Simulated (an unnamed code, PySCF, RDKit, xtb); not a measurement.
**SiN2H3F: from the formula to a structure**

Task: start from the formula SiN2H3F, draw up candidate structures, narrow them down in stages, and characterise the one that lies lowest at 298.15 K.

The funnel: GFN2-xTB relaxations, single points with a density functional, relaxations at PBE0-D3(BJ)/def2-SVP, harmonic vibrations, and a last energy at a higher level. All values are calculated.

7 further runs of the same task are left out: 7 set aside as unsound or not needed.

### Step 1. Possible bonding patterns

A program enumerates the bonding patterns with one Lewis structure each (two rings at most, one unusual centre or charged pair), with their diastereomers. O–O, O–halogen and N–halogen bonds and N–N–N chains are not drawn. That gives 13 candidates.

| label | SMILES | spin |
| --- | --- | --- |
| c071 | F[SiH]1NN1 | singlet |
| c299 | N=N[SiH2]F | singlet |
| c395 | N/N=[SiH]/F | singlet |
| c466 | N#[Si-]([NH3+])F | singlet |
| c478 | N/N=[SiH]\F | singlet |
| c490 | F[Si@@H]1[N-][NH2+]1 | singlet |
| c623 | [N-]=[NH+][SiH2]F | singlet |
| c710 | [NH-]/[NH+]=[SiH]\F | singlet |
| c749 | N=[Si](N)F | singlet |
| c815 | NN[Si]F | triplet |
| c844 | NN[Si]F | singlet |
| c858 | [NH-]/[NH+]=[SiH]/F | singlet |
| c877 | F[Si-]1N[NH2+]1 | singlet |

Candidates are built by distance geometry, with a force field where one applies, in up to four conformers (letters a to d). 4 starts with atoms placed at random are added, to find patterns that the rules miss.

### Step 2. Search with GFN2-xTB

All 24 starts are relaxed the same way. One of them, c710a (enumerated, embedded by distance geometry and MMFF94), in full:

Contents of start.xyz:

```xyz
7
c710a
F      2.916274    -0.681054     1.705527
N      2.101943     2.609655     3.777145
N      2.220466     1.737353     2.591978
Si     3.007049     0.225362     3.025487
H      1.523497     3.412262     3.489133
H      2.764204     2.166108     1.877855
H      4.487391     0.527284     3.224605
```

On the command line:

```
$ xtb start.xyz --gfn 2 --opt
```

What it wrote, shortened:

```text
* xtb version 6.7.1
[...]
          :  # basis functions                  25          :
[...]
          :  # electrons                        24          :
[...]
          :  Hamiltonian                  GFN2-xTB          :
[...]
          :  net charge                          0          :
          :  unpaired electrons                  0          :
[...]
   *** convergence criteria satisfied after 66 iterations ***
[...]
   *** GEOMETRY OPTIMIZATION CONVERGED AFTER 22 ITERATIONS ***
[...]
   *** convergence criteria satisfied after 3 iterations ***
[...]
         ::                     SUMMARY                     ::
         :::::::::::::::::::::::::::::::::::::::::::::::::::::
         :: total energy             -13.794377569469 Eh    ::
         :: gradient norm              0.000178536789 Eh/a0 ::
         :: HOMO-LUMO gap              1.216987378789 eV    ::
         ::.................................................::
         :: SCC energy               -13.882237805502 Eh    ::
         :: -> isotropic ES            0.036983632136 Eh    ::
         :: -> anisotropic ES         -0.001139375343 Eh    ::
         :: -> anisotropic XC          0.008944892051 Eh    ::
         :: -> dispersion             -0.003292523114 Eh    ::
         :: repulsion energy           0.087860236033 Eh    ::
         :: add. restraining           0.000000000000 Eh    ::
         :: total charge               0.000000000000 e     ::
         :::::::::::::::::::::::::::::::::::::::::::::::::::::
[...]
        12        2.0000           -0.3325667              -9.0496 (HOMO)
        13                         -0.2878433              -7.8326 (LUMO)
[...]
     #   Z          covCN         q      C6AA      α(0)
     1   9 F        0.705    -0.279    12.090     4.106
     2   7 N        1.880    -0.345    29.830     8.096
     3   7 N        2.660    -0.108    23.374     7.180
     4  14 Si       2.491     0.469   177.023    29.134
     5   1 H        0.860     0.117     1.647     2.010
     6   1 H        0.861     0.155     1.367     1.832
     7   1 H        0.924    -0.009     3.219     2.806
[...]
     #   Z sym  total        # sym  WBO       # sym  WBO       # sym  WBO
 ---------------------------------------------------------------------------
     1   9 F    1.182 --     4 Si   1.065
     2   7 N    2.893 --     3 N    1.355     5 H    0.970     4 Si   0.487
     3   7 N    3.561 --     2 N    1.355     4 Si   1.149     6 H    0.940
     4  14 Si   3.572 --     3 N    1.149     1 F    1.065     7 H    0.850
                             2 N    0.487
     5   1 H    0.986 --     2 N    0.970
     6   1 H    0.976 --     3 N    0.940
     7   1 H    1.000 --     4 Si   0.850
 ---------------------------------------------------------------------------
[...]
molecular dipole:
                 x           y           z       tot (Debye)
 q only:       -0.244      -0.506       0.234
   full:       -0.385      -0.335      -0.070       1.309
molecular quadrupole (traceless):
[...]
          | TOTAL ENERGY              -13.794377569469 Eh   |
          | GRADIENT NORM               0.000178536789 Eh/α |
          | HOMO-LUMO GAP               1.216987378789 eV   |
           -------------------------------------------------
[...]
```

### Step 3. Distinct minima at GFN2-xTB

24 of the 24 relaxations converged; 8 ended on a minimum already found. 16 distinct structures remain:

| label | start | SMILES after | spin | energy (kcal/mol) | note |
| --- | --- | --- | --- | --- | --- |
| c955 | random and drawn | N=[Si](N)F | singlet | 0.0 |  |
| c900 | random | N=[Si](N)F | singlet | 1.4 |  |
| c395a | drawn | N/N=[SiH]/F | singlet | 30.5 |  |
| c478a | drawn | N/N=[SiH]\F | singlet | 33.5 |  |
| c680 | random and drawn | F[SiH]1NN1 | singlet | 33.5 |  |
| c299b | drawn | N=N[SiH2]F | singlet | 42.8 |  |
| c299a | drawn | N=N[SiH2]F | singlet | 44.0 |  |
| c844a | drawn | NN[Si]F | singlet | 45.1 |  |
| c844b | drawn | NN[Si]F | singlet | 45.7 |  |
| c877a | drawn | NN[Si]F | singlet | 48.6 | bonds changed |
| c490a | drawn | F[Si@@H]1[N-][NH2+]1 | singlet | 49.1 |  |
| c466a | drawn | N.N#[Si]F | singlet | 49.6 | loosely bound |
| c710a | drawn | [NH-]/[NH+]=[SiH]\F | singlet | 65.5 |  |
| c623a | drawn and random | [N-]=[NH+][SiH2]F | singlet | 68.8 |  |
| c815d | drawn | NN[Si]F | triplet | 113.7 |  |
| c815c | drawn | NN[Si]F | triplet | 115.6 |  |

GFN2-xTB has no spin polarisation, so it can't rank spin states and is rough for open shells.

### Step 4. Second filter: single points

A choice of the minima (the low ones first, few conformers of a pattern, up to a cap) and the lowest that fell apart get a single point at r2SCAN-D4/def2-SVP on the tight-binding geometry, and one at HF/STO-3G for comparison. The lowest singlets are also tried as triplets at the same geometry (label ending in t). The first, c955:

Contents of input.yaml:

```yaml
crystal:
  periodic: [false, false, false]
  atoms:
    - {symbol: F, position_ang: [1.191808, -0.916140, -1.914095]}
    - {symbol: "N", position_ang: [-0.930622, -0.528691, -0.564236]}
    - {symbol: N, position_ang: [1.894518, 0.535292, 0.275463]}
    - {symbol: Si, position_ang: [0.733114, -0.198118, -0.561392]}
    - {symbol: H, position_ang: [1.714347, 1.019365, 1.141222]}
    - {symbol: H, position_ang: [-1.376162, -1.063854, -1.293051]}
    - {symbol: H, position_ang: [-1.564223, -0.232504, 0.155970]}
basis:
  gaussian: {orbitals: def2-SVP}
hamiltonian: {xc: r2scan, dispersion: d4}
scf: {lower_state_search: off}
output: {orbitals: {seedname: orbitals}}
```

On the command line:

```
$ dft run input.yaml --threads 1 --pin off --max-ram 2610MiB --events-out events.jsonl --progress --plain --runs-dir runs
```

What it wrote, shortened:

```text
Warning: RAYON_NUM_THREADS=1 ignored (pool sized by the plan → 1); use --threads N
Functional definition: r2SCAN
  name "r2SCAN"
[...]
862 factors; their error is unknown
[...]
mean field -13614.33788670 eV, -500.3176892065 hartree, gradient 1.3e-6 eV, S^2 0.000000; 0 other end points of the search recorded, 0 dependent functions left out
reference -13614.33789475 eV, -500.3176895022 hartree; 20, 20 occupied and 55, 55 virtual orbitals, 862 factors
Total energy: -13614.36684776 eV, -500.3187535060 hartree
Checks for a lower state left out: stability, starts, cluster_reference, orbital_swaps, neighbouring_geometries, increment
```

It took 1.6 s on 1 thread of Intel Xeon Platinum 8259CL at 2.50GHz (Skylake/Cascade Lake), shared host.

Relative energies in kcal/mol, each column from its lowest structure that stays in one piece:

| label | SMILES | spin | GFN2-xTB | HF/STO-3G | r2SCAN-D4/def2-SVP |
| --- | --- | --- | --- | --- | --- |
| c900 | N=[Si](N)F | singlet | 1.4 | 0.0 | 0.0 |
| c955 | N=[Si](N)F | singlet | 0.0 | 0.0 | 2.2 |
| c478a | N/N=[SiH]\F | singlet | 33.5 | 35.3 | 54.2 |
| c395a | N/N=[SiH]/F | singlet | 30.5 | 35.9 | 62.6 |
| c900t | N=[Si](N)F | triplet | – | – | 101.0 |
| c478at | N/N=[SiH]\F | triplet | – | – | 119.1 |

### Step 5. Relaxing the best candidates

3 candidates are relaxed at PBE0-D3(BJ)/def2-SVP (chosen among the lowest in one piece). The first, c900:

Contents of input.yaml:

```yaml
crystal:
  periodic: [false, false, false]
  atoms:
    - {symbol: F, position_ang: [-1.023841, 1.931499, 0.758178]}
    - {symbol: N, position_ang: [-0.763605, 0.489768, -1.340697]}
    - {symbol: "N", position_ang: [0.255069, -0.722777, 1.108762]}
    - {symbol: Si, position_ang: [-0.452535, 0.487101, 0.320424]}
    - {symbol: H, position_ang: [-1.427463, 1.120770, -1.757443]}
    - {symbol: H, position_ang: [-0.571669, -0.319216, -1.900682]}
    - {symbol: H, position_ang: [0.508585, -0.647085, 2.083088]}
basis:
  gaussian: {orbitals: def2-SVP}
hamiltonian: {xc: pbe0, dispersion: d3bj}
scf: {lower_state_search: off}
relax: {f_tol: 0.003}
```

On the command line:

```
$ dft run input.yaml --threads 1 --pin off --max-ram 2610MiB --events-out events.jsonl --progress --plain --runs-dir runs
```

What it wrote, shortened:

```text
Warning: RAYON_NUM_THREADS=1 ignored (pool sized by the plan → 1); use --threads N
[...]
Functional definition: PBE0
  name "PBE0"
[...]
788 factors; integrals over basis functions are off by at most 4.5e-4 eV
[...]
mean field -13608.51176556 eV, -500.1035832037 hartree, gradient 7.7e-6 eV, S^2 0.000000; 0 other end points of the search recorded, 0 dependent functions left out
[...]
reference -13608.51178693 eV, -500.1035839892 hartree; 20, 20 occupied and 55, 55 virtual orbitals, 788 factors
relax step   1: F+E_penalty+E_count = -13608.61850328 eV  Δ(F+E_penalty+E_count) = +0.000e0 eV  max|allowed force component| = 8.703e-1 eV/Å  Δτ_max = 0.0000 Å  (15 SCF iters, accepted)
[...]
relax step   3: F+E_penalty+E_count = -13608.65637663 eV  Δ(F+E_penalty+E_count) = -1.058e-2 eV  max|allowed force component| = 2.188e-1 eV/Å  Δτ_max = 0.0472 Å  (21 SCF iters, accepted)
[...]
relax step  10: F+E_penalty+E_count = -13608.66389439 eV  Δ(F+E_penalty+E_count) = -4.663e-7 eV  max|allowed force component| = 1.653e-3 eV/Å  Δτ_max = 0.0006 Å  (13 SCF iters, accepted)
Total energy: -13608.66391566 eV, -500.1091746166 hartree
Atom 0 at    -1.052502     1.926424     0.813667 Å, force    -0.000415    -0.000215    -0.000186 eV/Å
Atom 1 at    -0.840046     0.433471    -1.316151 Å, force    -0.000160     0.000632    -0.001121 eV/Å
Atom 2 at     0.280259    -0.662238     1.082451 Å, force    -0.000725    -0.000440    -0.000650 eV/Å
Atom 3 at    -0.473373     0.498732     0.321769 Å, force     0.000627     0.000062     0.001653 eV/Å
Atom 4 at    -1.322135     1.173382    -1.807937 Å, force     0.000424    -0.000118     0.000137 eV/Å
Atom 5 at    -0.589113    -0.362205    -1.888049 Å, force    -0.000252    -0.000394     0.000042 eV/Å
Atom 6 at     0.521451    -0.667506     2.065879 Å, force     0.000501     0.000473     0.000126 eV/Å
Dipole moment:    -0.194069     0.183312    -0.428051 e Å
Checks for a lower state left out: stability, starts, cluster_reference, orbital_swaps, neighbouring_geometries, increment
```

Wall time 23 s (1 thread of Intel Xeon Platinum 8259CL at 2.50GHz (Skylake/Cascade Lake), shared host).

Energy change by step (eV): 0.0000, -0.0273, -0.0379, -0.0425, -0.0427, -0.0453, -0.0452, -0.0454, -0.0454, -0.0454.

After the run. Bond lengths: F1–Si4 1.617 Å, N2–Si4 1.680 Å, N3–Si4 1.579 Å, N2–H5 1.011 Å, N2–H6 1.012 Å, N3–H7 1.013 Å. Angles: F1–Si4–N2 104.6°, F1–Si4–N3 132.3°, N2–Si4–N3 123.0°, Si4–N2–H5 123.4°, Si4–N2–H6 121.9°, Si4–N3–H7 125.8°, H5–N2–H6 114.8°.

### Step 6. After refinement

| label | spin | r2SCAN-D4/def2-SVP (kcal/mol) | PBE0-D3(BJ)/def2-SVP, relaxed (kcal/mol) | time |
| --- | --- | --- | --- | --- |
| c900 | singlet | 0.0 | 0.0 | 23 s |
| c955 | singlet | 2.2 | 2.2 | 17 s |
| c478a | singlet | 54.2 | 51.7 | 29 s |

c900: Bond lengths: F1–Si4 1.617 Å, N2–Si4 1.680 Å, N3–Si4 1.579 Å, N2–H5 1.011 Å, N2–H6 1.012 Å, N3–H7 1.013 Å. Angles: F1–Si4–N2 104.6°, F1–Si4–N3 132.3°, N2–Si4–N3 123.0°, Si4–N2–H5 123.4°, Si4–N2–H6 121.9°, Si4–N3–H7 125.8°, H5–N2–H6 114.8°.

c955: Bond lengths: F1–Si4 1.609 Å, N2–Si4 1.687 Å, N3–Si4 1.581 Å, N3–H5 1.013 Å, N2–H6 1.013 Å, N2–H7 1.012 Å. Angles: F1–Si4–N2 103.5°, F1–Si4–N3 119.0°, N2–Si4–N3 137.5°, Si4–N2–H6 122.9°, Si4–N2–H7 123.1°, Si4–N3–H5 124.8°, H6–N2–H7 114.0°.

c478a: Bond lengths: N2–N3 1.336 Å, F1–Si4 1.623 Å, N3–Si4 1.575 Å, N2–H5 1.017 Å, N2–H6 1.018 Å, Si4–H7 1.465 Å. Angles: N2–N3–Si4 148.5°, F1–Si4–N3 129.8°, N3–N2–H5 112.2°, N3–N2–H6 115.8°, F1–Si4–H7 108.9°, N3–Si4–H7 121.0°, H5–N2–H6 111.0°.

### Step 7. Are they minima? Harmonic frequencies

The lowest few in one piece go on as finalists. Harmonic vibrations at PBE0-D3(BJ)/def2-SVP test each finalist and give the zero-point energy and the thermal terms. The first, c900:

Contents of input.yaml:

```yaml
crystal:
  periodic: [false, false, false]
  atoms:
    - {symbol: F, position_ang: [-1.052502, 1.926424, 0.813667]}
    - {symbol: "N", position_ang: [-0.840046, 0.433471, -1.316151]}
    - {symbol: "N", position_ang: [0.280259, -0.662238, 1.082451]}
    - {symbol: Si, position_ang: [-0.473373, 0.498732, 0.321769]}
    - {symbol: H, position_ang: [-1.322135, 1.173382, -1.807937]}
    - {symbol: H, position_ang: [-0.589113, -0.362205, -1.888049]}
    - {symbol: H, position_ang: [0.521451, -0.667506, 2.065879]}
basis:
  gaussian:
    orbitals: def2-SVP
hamiltonian:
  xc: {name: PBE0}
  dispersion: d3bj
scf:
  lower_state_search: off
phonons: {}
```

On the command line:

```
$ dft run input.yaml --threads 1 --pin off --max-ram 2610MiB --events-out events.jsonl --progress --plain --runs-dir runs
```

What it wrote, shortened:

```text
Warning: RAYON_NUM_THREADS=1 ignored (pool sized by the plan → 1); use --threads N
Functional definition: PBE0
  name "PBE0"
[...]
788 factors; integrals over basis functions are off by at most 2.7e-4 eV
[...]
mean field -13608.55696933 eV, -500.1052444118 hartree, gradient 6.4e-6 eV, S^2 0.000000; 0 other end points of the search recorded, 0 dependent functions left out
[...]
reference -13608.55699088 eV, -500.1052452035 hartree; 20, 20 occupied and 55, 55 virtual orbitals, 788 factors
[...]
788 factors; integrals over basis functions are off by at most 2.7e-4 eV
mean field -13608.55694783 eV, -500.1052436215 hartree, gradient 1.7e-6 eV, S^2 0.000000; 0 other end points of the search recorded, 0 dependent functions left out
[...]
reference -13608.55696938 eV, -500.1052444133 hartree; 20, 20 occupied and 55, 55 virtual orbitals, 788 factors
[...]
788 factors; integrals over basis functions are off by at most 2.7e-4 eV
[...]
Total energy: -13608.66390427 eV, -500.1091741981 hartree
Atom 0 at    -1.052502     1.926424     0.813667 Å, force    -0.000383    -0.000292    -0.000212 eV/Å
Atom 1 at    -0.840046     0.433471    -1.316151 Å, force    -0.000146     0.000642    -0.001039 eV/Å
Atom 2 at     0.280259    -0.662238     1.082451 Å, force    -0.000647    -0.000525    -0.000511 eV/Å
Atom 3 at    -0.473373     0.498732     0.321769 Å, force     0.000518     0.000194     0.001481 eV/Å
Atom 4 at    -1.322135     1.173382    -1.807937 Å, force     0.000411    -0.000086     0.000144 eV/Å
Atom 5 at    -0.589113    -0.362205    -1.888049 Å, force    -0.000251    -0.000404     0.000023 eV/Å
Atom 6 at     0.521451    -0.667506     2.065879 Å, force     0.000498     0.000471     0.000114 eV/Å
Dipole moment:    -0.194069     0.183313    -0.428050 e Å
Vibrations: 276.34 284.74 304.36 319.14 392.81 536.17 581.25 774.41 835.81 972.03 1258.86 1517.63 3647.50 3702.09 3761.70 cm⁻¹, zero-point energy 1.188069 eV
Checks for a lower state left out: stability, starts, cluster_reference, orbital_swaps, neighbouring_geometries, increment
```

Wall time 74 s (1 thread of Intel Xeon Platinum 8259CL at 2.50GHz (Skylake/Cascade Lake), shared host).

### Step 8. Thermal terms of the finalists

At 298.15 K and 1 atm, ideal gas, rigid rotor and harmonic oscillator:

| label | SMILES | spin | point group | lowest mode (cm⁻¹) | zero-point (kcal/mol) | G − E (kcal/mol) |
| --- | --- | --- | --- | --- | --- | --- |
| c900 | N=[Si](N)F | singlet | Cs | 276 | 27.4 | 9.8 |
| c955 | N=[Si](N)F | singlet | Cs | 273 | 27.3 | 9.8 |
| c478a | N/N=[SiH]\F | singlet | C1 | 87 | 26.8 | 8.3 |

Chiral structures get −RT ln 2 for their mirror image.

### Step 9. Energies at the top level

Single points at CCSD(T)/def2-TZVP on the refined geometries decide the order.

c900, CCSD(T)/def2-TZVP:

Contents of input.yaml:

```yaml
crystal:
  periodic: [false, false, false]
  atoms:
    - {symbol: F, position_ang: [-1.052502, 1.926424, 0.813667]}
    - {symbol: "N", position_ang: [-0.840046, 0.433471, -1.316151]}
    - {symbol: N, position_ang: [0.280259, -0.662238, 1.082451]}
    - {symbol: Si, position_ang: [-0.473373, 0.498732, 0.321769]}
    - {symbol: H, position_ang: [-1.322135, 1.173382, -1.807937]}
    - {symbol: H, position_ang: [-0.589113, -0.362205, -1.888049]}
    - {symbol: H, position_ang: [0.521451, -0.667506, 2.065879]}
basis:
  gaussian:
    orbitals: def2-TZVP
correlation:
  method: ccsd_t
  frozen_orbitals: {H: 0, F: 1, Si: 5, "N": 1}
```

On the command line:

```
$ dft run input.yaml --threads 1 --pin off --max-ram 2610MiB --events-out events.jsonl --progress --plain --runs-dir runs
```

What it wrote, shortened:

```text
Warning: RAYON_NUM_THREADS=1 ignored (pool sized by the plan → 1); use --threads N
Functional definition: HF
  name "HF"
[...]
973 factors; integrals over basis functions are off by at most 1.4e-3 eV
[...]
mean field -13583.85264911 eV, -499.1973773887 hartree, gradient 1.5e-6 eV, S^2 0.000000; 0 other end points of the search recorded, 0 dependent functions left out
8 core orbitals not correlated: weight in the atoms' cores, before any rotation towards them, 1.000 or more for the frozen orbitals, at most 0.000 for the correlated occupied ones
reference -13583.85264911 eV, -499.1973773887 hartree; 12, 12 occupied and 128, 128 virtual orbitals, 973 factors
second order -21.04288583 eV of doubles, -0.00000000 eV of singles
cycle   1  -20.83520468 eV  change    2.1e-1 eV  update   1.0e-1
[...]
cycle  10  -21.40425673 eV  change    1.1e-5 eV  update   1.5e-5
perturbative correction -0.81495502 eV, -0.0299490445 hartree
Total energy: -13606.07186086 eV, -500.0139183598 hartree
```

Wall time 32 s (1 thread of Intel Xeon Platinum 8259CL at 2.50GHz (Skylake/Cascade Lake), shared host); peak memory 1 GiB.

### Step 10. c955 at CCSD(T)/def2-TZVP

Contents of input.yaml:

```yaml
crystal:
  periodic: [false, false, false]
  atoms:
    - {symbol: F, position_ang: [1.226375, -0.938872, -1.963408]}
    - {symbol: N, position_ang: [-0.902263, -0.521233, -0.551453]}
    - {symbol: "N", position_ang: [1.834009, 0.527444, 0.280341]}
    - {symbol: Si, position_ang: [0.756856, -0.218767, -0.603664]}
    - {symbol: H, position_ang: [1.635693, 1.008429, 1.149837]}
    - {symbol: H, position_ang: [-1.387789, -1.047844, -1.267690]}
    - {symbol: H, position_ang: [-1.500102, -0.193807, 0.195918]}
basis:
  gaussian: {orbitals: def2-TZVP}
correlation: {method: ccsd_t, frozen_orbitals: {H: 0, F: 1, Si: 5, "N": 1}}
```

On the command line:

```
$ dft run input.yaml --threads 1 --pin off --max-ram 2610MiB --events-out events.jsonl --progress --plain --runs-dir runs
```

What it wrote, shortened:

```text
Warning: RAYON_NUM_THREADS=1 ignored (pool sized by the plan → 1); use --threads N
Functional definition: HF
  name "HF"
[...]
972 factors; integrals over basis functions are off by at most 1.4e-3 eV
[...]
mean field -13583.78190881 eV, -499.1947777306 hartree, gradient 1.5e-6 eV, S^2 0.000000; 0 other end points of the search recorded, 0 dependent functions left out
8 core orbitals not correlated: weight in the atoms' cores, before any rotation towards them, 1.000 or more for the frozen orbitals, at most 0.000 for the correlated occupied ones
reference -13583.78190881 eV, -499.1947777306 hartree; 12, 12 occupied and 128, 128 virtual orbitals, 972 factors
second order -21.03113811 eV of doubles, -0.00000000 eV of singles
cycle   1  -20.82966199 eV  change    2.0e-1 eV  update   1.0e-1
[...]
cycle  10  -21.39710514 eV  change    6.2e-7 eV  update   1.8e-5
perturbative correction -0.81393894 eV, -0.0299117043 hartree
Total energy: -13605.99295289 eV, -500.0110185453 hartree
```

Wall time 32 s (1 thread of Intel Xeon Platinum 8259CL at 2.50GHz (Skylake/Cascade Lake), shared host); peak memory 1 GiB.

For c478a the log finds that unrestricted Hartree-Fock orbitals lie lower, a sign to watch the closed-shell reference there.

### Step 11. Putting it together

Energies in kcal/mol from c900; G adds the thermal terms to the CCSD(T)/def2-TZVP energy. The columns left of the relaxed level are at the tight-binding geometries.

| label | SMILES | spin | GFN2-xTB | HF/STO-3G | r2SCAN-D4/def2-SVP | PBE0-D3(BJ)/def2-SVP | HF/def2-TZVP | MP2/def2-TZVP | CCSD(T)/def2-TZVP | G | share at equilibrium | T1 |
| --- | --- | --- | --- | --- | --- | --- | --- | --- | --- | --- | --- | --- |
| c900 | N=[Si](N)F | singlet | 0.0 | 0.0 | 0.0 | 0.0 | 0.0 | 0.0 | 0.0 | 0.0 | 95.1 % | 0.014 |
| c955 | N=[Si](N)F | singlet | -1.4 | 0.0 | 2.2 | 2.2 | 1.6 | 1.9 | 1.8 | 1.8 | 4.9 % | 0.014 |
| c478a | N/N=[SiH]\F | singlet | 32.1 | 35.3 | 54.2 | 51.7 | 68.0 | 64.6 | 62.4 | 60.8 | < 0.1 % | 0.017 |

Lowest found: c900, `N=[Si](N)F`, a singlet of point group Cs. Bond lengths: F1–Si4 1.617 Å, N2–Si4 1.680 Å, N3–Si4 1.579 Å, N2–H5 1.011 Å, N2–H6 1.012 Å, N3–H7 1.013 Å. Angles: F1–Si4–N2 104.6°, F1–Si4–N3 132.3°, N2–Si4–N3 123.0°, Si4–N2–H5 123.4°, Si4–N2–H6 121.9°, Si4–N3–H7 125.8°, H5–N2–H6 114.8°.

```xyz
7

F    -1.0525    1.9264    0.8137
N    -0.8400    0.4335   -1.3162
N     0.2803   -0.6622    1.0825
Si   -0.4734    0.4987    0.3218
H    -1.3221    1.1734   -1.8079
H    -0.5891   -0.3622   -1.8880
H     0.5215   -0.6675    2.0659
```

(Part 1 of 2 ends here.)
